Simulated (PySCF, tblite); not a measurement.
**B3GeH8N: geometry, infrared bands, NMR shifts and spin-spin couplings**

Aim: predict the infrared bands, NMR shifts and spin-spin couplings of B3GeH8N (`BN(B)[BH][GeH3]`).

Computed with tblite 0.8.0 and PySCF 2.14.0, with density-fitted response routines of our own, on a single molecule in the gas phase. Atoms are numbered from 0 throughout.

## (1) Starting geometry

13 atoms, charge 0, multiplicity 1; geometry from: force field or distance geometry start.

Bonds of the start (Å): B0–N1 1.51, N1–B2 1.53, N1–B3 1.53, B3–Ge4 2.02, B0–H5 1.18, B0–H6 1.19, B2–H7 1.19, B2–H8 1.18, B3–H9 1.19, Ge4–H10 1.56, Ge4–H11 1.54, Ge4–H12 1.55.

## (2) Optimising the geometry with GFN2-xTB

What the job is given:

```
{"job": {"kind": "relax", "xc": "GFN2-xTB", "basis": "xTB"}, "charge": 0, "multiplicity": 1}
B     -1.570200     1.317500    -0.705100
N     -0.863500     0.022500    -0.373400
B     -1.621400    -0.709100     0.740300
B      0.529100     0.364000     0.162100
Ge     2.106100    -0.785700    -0.354500
H     -1.410500     1.801300    -1.771900
H     -1.903400     2.067500     0.154800
H     -1.952700    -0.118500     1.719400
H     -1.491900    -1.877500     0.848800
H      0.665000     1.147700     1.044700
H      2.351400    -0.640600    -1.886800
H      3.361100    -0.324300     0.418500
H      1.796500    -2.264300    -0.014700
```

Launch:

```
> OMP_NUM_THREADS=1 python probes_run.py task.json out
```

The driver reads the jobs from task.json and runs them one after another.

Standard output:

```text
step      E/eV     max force
  0    -342.85981    2.136
  1    -343.07648    1.466
  2    -343.37314    1.368
  3    -343.45024    0.851
  4    -343.56953    0.691
  5    -343.60738    0.612
  6    -343.69549    0.664
  7    -343.76100    0.911
  8    -343.88130    1.107
  9    -343.98497    0.986
 10    -344.12597    0.860
 11    -344.21927    0.740
 12    -344.29055    0.641
 13    -344.38315    0.718
 14    -344.46468    0.689
 15    -344.51159    0.683
 16    -344.55405    0.488
 17    -344.58274    0.404
 18    -344.59514    0.547
 19    -344.61502    0.326
 20    -344.62759    0.411
 21    -344.65226    0.522
 22    -344.67509    0.491
 23    -344.69992    0.416
 24    -344.72081    0.467
 25    -344.74260    0.469
 26    -344.76593    0.501
 27    -344.78977    0.401
 28    -344.80682    0.284
 29    -344.81555    0.343
 30    -344.82307    0.337
 31    -344.83337    0.316
 32    -344.86313    0.356
 33    -344.87698    0.352
 34    -344.88558    0.238
 35    -344.89096    0.218
 36    -344.89827    0.293
 37    -344.90685    0.304
 38    -344.91333    0.319
 39    -344.92105    0.236
 40    -344.92430    0.179
 41    -344.92834    0.150
 42    -344.93198    0.167
 43    -344.93740    0.153
 44    -344.94138    0.165
 45    -344.94424    0.129
 46    -344.94673    0.135
 47    -344.95020    0.181
 48    -344.95546    0.221
 49    -344.96101    0.186
 50    -344.96512    0.197
 51    -344.96670    0.105
 52    -344.96803    0.106
 53    -344.96942    0.105
 54    -344.97129    0.127
 55    -344.97308    0.125
 56    -344.97490    0.108
 57    -344.97653    0.090
 58    -344.97792    0.111
 59    -344.97918    0.105
 60    -344.98029    0.086
 61    -344.98137    0.072
 62    -344.98238    0.091
 63    -344.98352    0.121
 64    -344.98461    0.115
 65    -344.98536    0.070
 66    -344.98576    0.043
 67    -344.98602    0.051
 68    -344.98625    0.048
 69    -344.98649    0.053
 70    -344.98675    0.052
 71    -344.98703    0.048
 72    -344.98730    0.047
 73    -344.98754    0.035
 74    -344.98776    0.038
 75    -344.98799    0.038
 76    -344.98819    0.037
 77    -344.98832    0.027
 78    -344.98839    0.017
 79    -344.98843    0.018
 80    -344.98847    0.017
 81    -344.98850    0.016
 82    -344.98853    0.012
 83    -344.98856    0.014
 84    -344.98859    0.020
 85    -344.98865    0.025
 86    -344.98875    0.028
 87    -344.98891    0.032
 88    -344.98917    0.045
 89    -344.98949    0.044
 90    -344.98978    0.047
 91    -344.99001    0.047
 92    -344.99027    0.052
 93    -344.99067    0.069
 94    -344.99126    0.075
 95    -344.99185    0.051
 96    -344.99224    0.038
 97    -344.99221    0.065
 98    -344.99254    0.034
 99    -344.99266    0.035
100    -344.99310    0.053
101    -344.99347    0.063
102    -344.99388    0.068
103    -344.99421    0.055
104    -344.99452    0.057
105    -344.99519    0.049
106    -344.99651    0.068
107    -344.99748    0.083
108    -344.99769    0.050
109    -344.99798    0.061
110    -344.99832    0.051
111    -344.99904    0.071
112    -345.00059    0.085
113    -345.00217    0.091
114    -345.00336    0.084
115    -345.00278    0.131
116    -345.00482    0.101
117    -345.00538    0.060
118    -345.00611    0.065
119    -345.00817    0.083
120    -345.00900    0.069
121    -345.01011    0.074
122    -345.01081    0.040
123    -345.01112    0.048
124    -345.01146    0.037
125    -345.01175    0.030
126    -345.01190    0.036
127    -345.01204    0.036
128    -345.01223    0.040
129    -345.01243    0.037
130    -345.01259    0.034
131    -345.01272    0.021
132    -345.01283    0.016
133    -345.01290    0.026
134    -345.01297    0.024
135    -345.01305    0.016
136    -345.01309    0.015
137    -345.01313    0.016
138    -345.01315    0.011
139    -345.01318    0.012
140    -345.01319    0.013
141    -345.01321    0.012
142    -345.01323    0.010
143    -345.01325    0.011
144    -345.01327    0.013
145    -345.01328    0.013
146    -345.01330    0.012
147    -345.01333    0.010
```

Hardware: 1 thread of Arm Neoverse N1, shared host.

The steps of the relaxation: (not every step is listed)

| step | energy from step 0 (eV) | largest force (eV/Å) |
| --- | --- | --- |
| 0 | 0.0000 | 2.1363 |
| 1 | -0.2167 | 1.4657 |
| 2 | -0.5133 | 1.3682 |
| 3 | -0.5904 | 0.8511 |
| 4 | -0.7097 | 0.6912 |
| 5 | -0.7476 | 0.6119 |
| 6 | -0.8357 | 0.6643 |
| 7 | -0.9012 | 0.9113 |
| 8 | -1.0215 | 1.1071 |
| 21 | -1.7925 | 0.5224 |
| 34 | -2.0258 | 0.2379 |
| 47 | -2.0904 | 0.1809 |
| 60 | -2.1205 | 0.0861 |
| 73 | -2.1277 | 0.0345 |
| 86 | -2.1289 | 0.0280 |
| 99 | -2.1329 | 0.0347 |
| 112 | -2.1408 | 0.0854 |
| 125 | -2.1519 | 0.0304 |
| 138 | -2.1533 | 0.0112 |
| 142 | -2.1534 | 0.0102 |
| 143 | -2.1534 | 0.0114 |
| 144 | -2.1535 | 0.0134 |
| 145 | -2.1535 | 0.0128 |
| 146 | -2.1535 | 0.0120 |
| 147 | -2.1535 | 0.0097 |

Distances of close pairs at the start and the end, largest changes first:

| bond | before (Å) | after (Å) | change (Å) |
| --- | --- | --- | --- |
| N1–B2 | 1.533 | 1.434 | -0.099 |
| N1–B3 | 1.531 | 1.432 | -0.099 |
| B0–N1 | 1.512 | 1.437 | -0.075 |
| Ge4–H10 | 1.559 | 1.502 | -0.056 |
| Ge4–H12 | 1.548 | 1.500 | -0.049 |
| Ge4–H11 | 1.544 | 1.500 | -0.045 |
| B2–H7 | 1.190 | 1.169 | -0.022 |
| B0–H6 | 1.189 | 1.169 | -0.020 |

The final coordinates are the input of the step that follows.

## (3) Harmonic vibrations with GFN2-xTB

What the job is given:

```
{"job": {"kind": "ir", "xc": "GFN2-xTB", "basis": "xTB"}, "charge": 0, "multiplicity": 1}
B     -1.673224     1.557200    -0.204876
N     -0.762178     0.482505     0.077895
B     -1.192982    -0.618473     0.889116
B      0.566385     0.531786    -0.453695
Ge     1.905591    -0.968811    -0.308878
H     -1.298511     2.487747    -0.805399
H     -2.779705     1.489191     0.164644
H     -2.288566    -0.644161     1.294623
H     -0.441650    -1.477766     1.152353
H      0.884231     1.508197    -1.020268
H      3.169884    -0.754216    -1.091126
H      2.434323    -1.265770     1.062552
H      1.472014    -2.326942    -0.774669
```

Standard output:

```text
mode    cm-1     km/mol
  1      29.8      1.33
  2      99.1      0.23
  3     147.6      0.27
  4     181.9      0.65
  5     218.7      0.93
  6     307.5      1.22
  7     318.0      0.03
  8     354.3     43.83
  9     411.4     43.04
 10     476.3     19.71
 11     648.1     13.39
 12     682.6      5.61
 13     833.8    498.16
 14     853.3     74.02
 15     856.5    262.39
 16     891.7     14.95
 17     902.9     41.72
 18     913.4     68.85
 19     916.9    128.11
 20     939.0      5.27
 21    1085.3      2.17
 22    1172.4      3.55
 23    1230.7     16.04
 24    1286.9    467.70
 25    1294.2    324.00
 26    1965.3    277.48
 27    2036.5    538.91
 28    2039.7    514.14
 29    2614.3     73.98
 30    2616.9    140.02
 31    2642.0    113.30
 32    2664.7     73.32
 33    2676.2    251.97
```

Which atoms move in the most intense modes:

| cm⁻¹ | km/mol | atoms |
| --- | --- | --- |
| 834 | 498.2 | H11 35 %, H12 34 %, H10 26 % |
| 856 | 262.4 | H6 32 %, H5 31 %, B0 25 % |
| 1287 | 467.7 | N1 42 %, B3 19 %, B0 18 % |
| 1294 | 324.0 | N1 40 %, B2 28 %, B0 10 % |
| 1965 | 277.5 | H10 38 %, H12 31 %, H11 30 % |
| 2036 | 538.9 | H10 61 %, H12 22 %, H11 15 % |
| 2040 | 514.1 | H11 53 %, H12 45 % |
| 2676 | 252.0 | H6 44 %, H5 27 %, H7 16 % |

## (4) Shielding tensors: PBE0/pcSseg-1

The job, as its differences from that of step 3:

```diff
@@ -1,2 +1,2 @@
-{"job": {"kind": "ir", "xc": "GFN2-xTB", "basis": "xTB"}, "charge": 0, "multiplicity": 1}
+{"job": {"kind": "nmr", "xc": "PBE0", "basis": "pcSseg-1"}, "charge": 0, "multiplicity": 1}
 B     -1.673224     1.557200    -0.204876
```

Level: GIAO PBE0/pcSseg-1 NMR shielding, non-relativistic, gas phase.

Standard output:

```text
coarse grid: 47856 points
cycle   1  E = -2210.4142901790  dE = -4.151e-01  |g| = 8.447e-01  |ddm| = 3.134e+00
cycle   2  E = -2210.3996845240  dE =  1.461e-02  |g| = 8.284e-01  |ddm| = 7.697e-01
cycle   3  E = -2210.4588827799  dE = -5.920e-02  |g| = 1.154e-01  |ddm| = 4.964e-01
cycle   4  E = -2210.4608653720  dE = -1.983e-03  |g| = 5.163e-02  |ddm| = 9.519e-02
cycle   5  E = -2210.4613622914  dE = -4.969e-04  |g| = 4.442e-03  |ddm| = 3.259e-02
cycle   6  E = -2210.4613657628  dE = -3.471e-06  |g| = 7.409e-04  |ddm| = 5.800e-03
final grid: 100632 points
cycle   7  E = -2210.4613440705  dE = -5.233e-08  |g| = 9.066e-04  |ddm| = 2.081e-03
cycle   8  E = -2210.4613440442  dE =  2.625e-08  |g| = 1.184e-03  |ddm| = 1.655e-03
cycle   9  E = -2210.4613441949  dE = -1.506e-07  |g| = 6.589e-05  |ddm| = 7.471e-04
cycle  10  E = -2210.4613441961  dE = -1.272e-09  |g| = 1.959e-05  |ddm| = 9.343e-05
cycle  11  E = -2210.4613441962  dE = -7.094e-11  |g| = 2.436e-06  |ddm| = 1.405e-05
converged SCF energy = -2210.4613441962

GIAO shielding tensors (ppm)
atom      isotropic    diamagn.    paramagn.     s11        s22        s33       span
  0 B       35.456     193.937    -158.481    -22.852     31.480     97.741    120.593
  1 N       14.316     323.136    -308.820   -139.404   -120.314    302.668    442.072
  2 B       36.724     197.069    -160.344    -22.093     29.751    102.514    124.608
  3 B       17.492     195.814    -178.321    -73.885     25.593    100.769    174.654
  4 Ge    1719.553    2756.115   -1036.562   1650.495   1727.651   1780.513    130.018
  5 H       25.483      29.641      -4.158     22.691     26.072     27.688      4.997
  6 H       25.414      29.672      -4.259     22.931     26.129     27.181      4.250
  7 H       25.333      30.893      -5.561     23.287     25.967     26.744      3.456
  8 H       25.273      31.496      -6.223     20.374     24.504     30.941     10.566
  9 H       23.794      31.163      -7.370     17.678     24.038     29.665     11.987
 10 H       28.511      29.279      -0.767     22.270     22.857     40.407     18.136
 11 H       28.481      29.359      -0.878     22.055     23.500     39.887     17.832
 12 H       28.602      29.463      -0.861     22.013     23.682     40.112     18.099
```

Run time: 29 s. Hardware: 1 thread of Arm Neoverse N1, shared host; peak memory 0.78 GiB.

Shifts follow as δ = σ(reference) − σ, with reference shieldings (ppm) from runs at the same level and on the same kind of geometry: 1H TMS 31.72, 15N NH3 267.7, 11B BF3·OEt2 100.1, 73Ge GeMe4 1331. The references are single molecules in the gas phase, so shifts against H2O, NH3, PH3, H3PO4 or CFCl3 are not on the usual liquid scales and can be off by tens of ppm. Atoms listed in one row are averaged.

| atoms | environment | σ (ppm) | δ (ppm) |
| --- | --- | --- | --- |
| H9 | hydrogen on a boron bonded to Ge, N | 23.79 | 7.92 |
| H5, H6, H7, H8 | hydrogen on a boron bonded to N | 25.38 | 6.34 |
| H10, H11, H12 | hydrogen on a germanium bonded to B | 28.53 | 3.19 |
| B3 | boron bonded to Ge, N, H | 17.5 | 82.6 |
| B0, B2 | boron bonded to N, 2 H | 36.1 | 64.0 |
| N1 | nitrogen bonded to 3 B | 14.3 | 253.4 |
| Ge4 | germanium bonded to B, 3 H | 1720 | -389 |

Charges from the same density, by scheme (e):

| atoms | Mulliken | IAO | Hirshfeld | ESP fit |
| --- | --- | --- | --- | --- |
| B0, B2 | 0.20 | 0.11 | 0.18 | 0.20 |
| N1 | -0.63 | -0.35 | -0.19 | -0.01 |
| B3 | 0.22 | 0.00 | 0.13 | 0.16 |
| Ge4 | -0.10 | 0.29 | 0.20 | 0.10 |

Mayer bond orders: B0–N1 1.08, N1–B2 1.10, N1–B3 1.10, B3–Ge4 0.94.

## (5) Indirect couplings: B3LYP/pcSseg-1+pcJ-1

The job, as its differences from that of step 4:

```diff
@@ -1,2 +1,2 @@
-{"job": {"kind": "nmr", "xc": "PBE0", "basis": "pcSseg-1"}, "charge": 0, "multiplicity": 1}
+{"job": {"kind": "j", "xc": "B3LYP", "basis": "pcJ-1"}, "charge": 0, "multiplicity": 1}
 B     -1.673224     1.557200    -0.204876
```

Level: B3LYP/pcJ-1 Ge:pcSseg-1 indirect spin-spin coupling, non-relativistic, gas phase.

Standard output:

```text
coarse grid: 47856 points
cycle   1  E = -2210.9477725725  dE = -4.639e-01  |g| = 9.264e-01  |ddm| = 2.973e+00
cycle   2  E = -2210.9160176916  dE =  3.175e-02  |g| = 9.712e-01  |ddm| = 8.642e-01
cycle   3  E = -2211.0032388608  dE = -8.722e-02  |g| = 1.542e-01  |ddm| = 5.898e-01
cycle   4  E = -2211.0071508524  dE = -3.912e-03  |g| = 6.734e-02  |ddm| = 1.209e-01
cycle   5  E = -2211.0079153539  dE = -7.645e-04  |g| = 5.917e-03  |ddm| = 4.047e-02
cycle   6  E = -2211.0079221216  dE = -6.768e-06  |g| = 9.169e-04  |ddm| = 8.152e-03
final grid: 100632 points
cycle   7  E = -2211.0078766322  dE = -4.957e-08  |g| = 1.123e-03  |ddm| = 2.681e-03
cycle   8  E = -2211.0078765619  dE =  7.026e-08  |g| = 1.521e-03  |ddm| = 2.288e-03
cycle   9  E = -2211.0078768634  dE = -3.015e-07  |g| = 9.618e-05  |ddm| = 1.055e-03
cycle  10  E = -2211.0078768662  dE = -2.762e-09  |g| = 2.999e-05  |ddm| = 1.347e-04
cycle  11  E = -2211.0078768664  dE = -2.065e-10  |g| = 3.443e-06  |ddm| = 1.992e-05
converged SCF energy = -2211.0078768664

Indirect spin-spin couplings (Hz)
  i      j    bonds     total        FC       PSO       DSO        SD
  0 B    1 N    1    -17.928   -20.364     2.617    -0.083    -0.098
  0 B    2 B    2      1.698     1.739     0.010    -0.106     0.056
  0 B    3 B    2      1.793     1.744     0.038    -0.047     0.058
  0 B    5 H    1    142.085   142.385    -1.487     0.578     0.609
  0 B    6 H    1    141.635   141.941    -1.482     0.567     0.609
  0 B    7 H    3      5.963     6.092    -0.102    -0.020    -0.007
  0 B    8 H    3      6.488     6.500     0.525    -0.521    -0.016
  0 B    9 H    3      7.024     7.084    -0.136     0.082    -0.005
  0 B   11 H    4      0.158     0.319     0.239    -0.402     0.001
  0 B   12 H    4      0.546     0.673     0.227    -0.356     0.002
  1 N    2 B    1    -18.822   -21.255     2.629    -0.090    -0.105
  1 N    3 B    1    -17.536   -20.189     2.836    -0.124    -0.060
  1 N    5 H    2     -3.065    -3.541     0.429     0.055    -0.008
  1 N    6 H    2     -3.208    -3.684     0.423     0.060    -0.006
  1 N    7 H    2     -3.144    -3.617     0.427     0.054    -0.008
  1 N    8 H    2     -3.203    -3.645     0.432     0.018    -0.008
  1 N    9 H    2     -1.966    -2.458     0.490     0.008    -0.005
  1 N   10 H    3     -3.078    -3.282    -0.048     0.256    -0.004
  1 N   11 H    3      0.212     0.092     0.017     0.103    -0.000
  1 N   12 H    3      0.300     0.198     0.023     0.077     0.002
  2 B    3 B    2      1.572     1.459     0.066    -0.037     0.084
  2 B    5 H    3      6.309     6.341     0.539    -0.553    -0.017
  2 B    6 H    3      6.065     6.182    -0.107    -0.003    -0.007
  2 B    7 H    1    143.094   143.351    -1.504     0.633     0.613
  2 B    8 H    1    139.782   139.948    -1.530     0.788     0.576
  2 B    9 H    3      6.725     6.726     0.543    -0.527    -0.018
  2 B   10 H    4      2.997     3.611     0.261    -0.867    -0.008
  2 B   11 H    4      0.155     0.206    -0.025    -0.015    -0.012
  2 B   12 H    4      0.370     0.367    -0.053     0.073    -0.017
  3 B    5 H    3      6.662     6.630    -0.127     0.172    -0.013
  3 B    6 H    3      7.104     7.058     0.508    -0.440    -0.023
  3 B    7 H    3      6.602     6.553     0.508    -0.445    -0.015
  3 B    8 H    3      6.265     6.259    -0.182     0.184     0.004
  3 B    9 H    1    141.247   141.293    -1.800     1.194     0.559
  3 B   10 H    2     12.871    13.767    -0.055    -0.862     0.021
  3 B   11 H    2      4.761     5.484     0.137    -0.938     0.079
  3 B   12 H    2      4.187     4.956     0.138    -0.970     0.065
  5 H    6 H    2     12.773    12.815     2.051    -2.093         -
  5 H    7 H    4      0.719     0.767     1.171    -1.219         -
  5 H    8 H    4      2.280     2.282     1.340    -1.342         -
  5 H    9 H    4      1.001     0.694    -1.165     1.472         -
  5 H   10 H    5     -0.466    -0.021     0.382    -0.827         -
  5 H   11 H    5     -0.683    -0.158     0.586    -1.111         -
  5 H   12 H    5     -0.444     0.038     0.589    -1.071         -
  6 H    7 H    4      0.946     0.858    -1.000     1.089         -
  6 H    8 H    4      0.747     0.705     1.128    -1.086         -
  6 H    9 H    4      0.970     0.916     1.142    -1.088         -
  6 H   11 H    5     -0.585    -0.274     0.608    -0.919         -
  6 H   12 H    5     -0.224    -0.014     0.549    -0.758         -
  7 H    8 H    2     12.011    11.813     1.923    -1.725         -
  7 H    9 H    4      2.160     2.166     1.345    -1.351         -
  7 H   10 H    5     -0.511     0.556     0.858    -1.926         -
  8 H    9 H    4      0.672     0.792     1.184    -1.303         -
  8 H   10 H    5     -0.578     2.078     0.838    -3.494         -
  8 H   11 H    5      1.342     0.757    -0.869     1.455         -
  8 H   12 H    5      1.515     0.851    -0.890     1.553         -
  9 H   10 H    3      0.458     0.693     0.069    -0.304         -
  9 H   11 H    3      1.449     3.055     0.962    -2.567         -
  9 H   12 H    3      3.927     5.755     1.089    -2.917         -
 10 H   11 H    2     -5.786    -3.362     0.981    -3.404         -
 10 H   12 H    2     -2.251     0.200     0.984    -3.435         -
 11 H   12 H    2    -13.896   -11.490     0.951    -3.357         -
```

Run time: 95 s. Hardware: 1 thread of Arm Neoverse N1, shared host; peak memory 0.94 GiB.

A choice of the couplings up to four bonds, sorted by the number of bonds, with means over like pairs; isotopes 11B, 1H, 15N:

| pair | bonds | J (Hz) | Fermi contact (Hz) |
| --- | --- | --- | --- |
| B0–H5 | 1 | 141.6 | 141.9 |
| B3–H9 | 1 | 141.2 | 141.3 |
| B0–N1 | 1 | -18.4 | -20.8 |
| N1–B3 | 1 | -17.5 | -20.2 |
| H5–H6 | 2 | 12.4 | 12.3 |
| H10–H11 | 2 | -7.3 | -4.9 |
| B3–H10 | 2 | 7.3 | 8.1 |
| N1–H5 | 2 | -3.2 | -3.6 |
| N1–H9 | 2 | -2.0 | -2.5 |
| B0–B2 | 2 | 1.7 | 1.7 |
| B0–B3 | 2 | 1.7 | 1.6 |
| B0–H9 | 3 | 6.9 | 6.9 |
| B3–H5 | 3 | 6.7 | 6.6 |
| B0–H7 | 3 | 6.2 | 6.3 |
| H9–H10 | 3 | 1.9 | 3.2 |
| H5–H9 | 4 | 1.2 | 1.1 |
| H5–H7 | 4 | 1.2 | 1.2 |

The spin-dipole term was solved for some atoms only; pairs without it lack that part.

The response was solved for the nuclei of B, H, N alone, so couplings that need other nuclei can be missing.

Quadrupole couplings from the field gradients of the same density:

| atom | isotope | eQq/h (MHz) | η |
| --- | --- | --- | --- |
| Ge4 | 73Ge | 30.5 | 0.01 |
| B0 | 11B | 5.165 | 0.25 |
| B2 | 11B | 5.160 | 0.22 |
| B3 | 11B | 4.864 | 0.19 |
| N1 | 14N | 1.496 | 0.11 |

## (6) Summary of results

| quantity | value |
| --- | --- |
| strongest single infrared mode (GFN2-xTB) | 2036 cm⁻¹, 539 km/mol |
| zero-point energy (GFN2-xTB) | 51.9 kcal/mol |
| 1H shifts against TMS (PBE0/pcSseg-1, means over atoms taken as alike) | 7.92, 6.34, 3.19 ppm |
| 11B shifts against BF3·OEt2 (PBE0/pcSseg-1, means over atoms taken as alike) | 82.6, 64.0 ppm |
| 15N shifts against NH3 (PBE0/pcSseg-1) | 253.4 ppm |
| 73Ge shifts against GeMe4 (PBE0/pcSseg-1) | -389 ppm |
| largest coupling of the table (B3LYP/pcSseg-1+pcJ-1) | 1J(B,H) B0–H5, 141.6 Hz |

Over 147 steps the energy fell by 2.154 eV; of the close pairs, N1–B2 changed most, 1.533 to 1.434 Å. No mode is imaginary among the 33: a minimum at this level. GFN2-xTB is a fitted tight-binding method: band positions and strengths are rough. Its intensities can rank the bands wrongly. At PBE0/pcSseg-1: The largest span, 442 ppm, is at N1, where the paramagnetic term is -309 ppm. In the run at B3LYP/pcSseg-1+pcJ-1, the largest coupling of the table is B0–H5 (mean over like pairs), 141.6 Hz, of which the Fermi-contact term gives 141.9 Hz. Couplings across rotatable bonds belong to this one conformer; where others are populated, the observed values are averages. Spin-orbit coupling is left out, which matters for shieldings and couplings at and beside the heavy atoms.
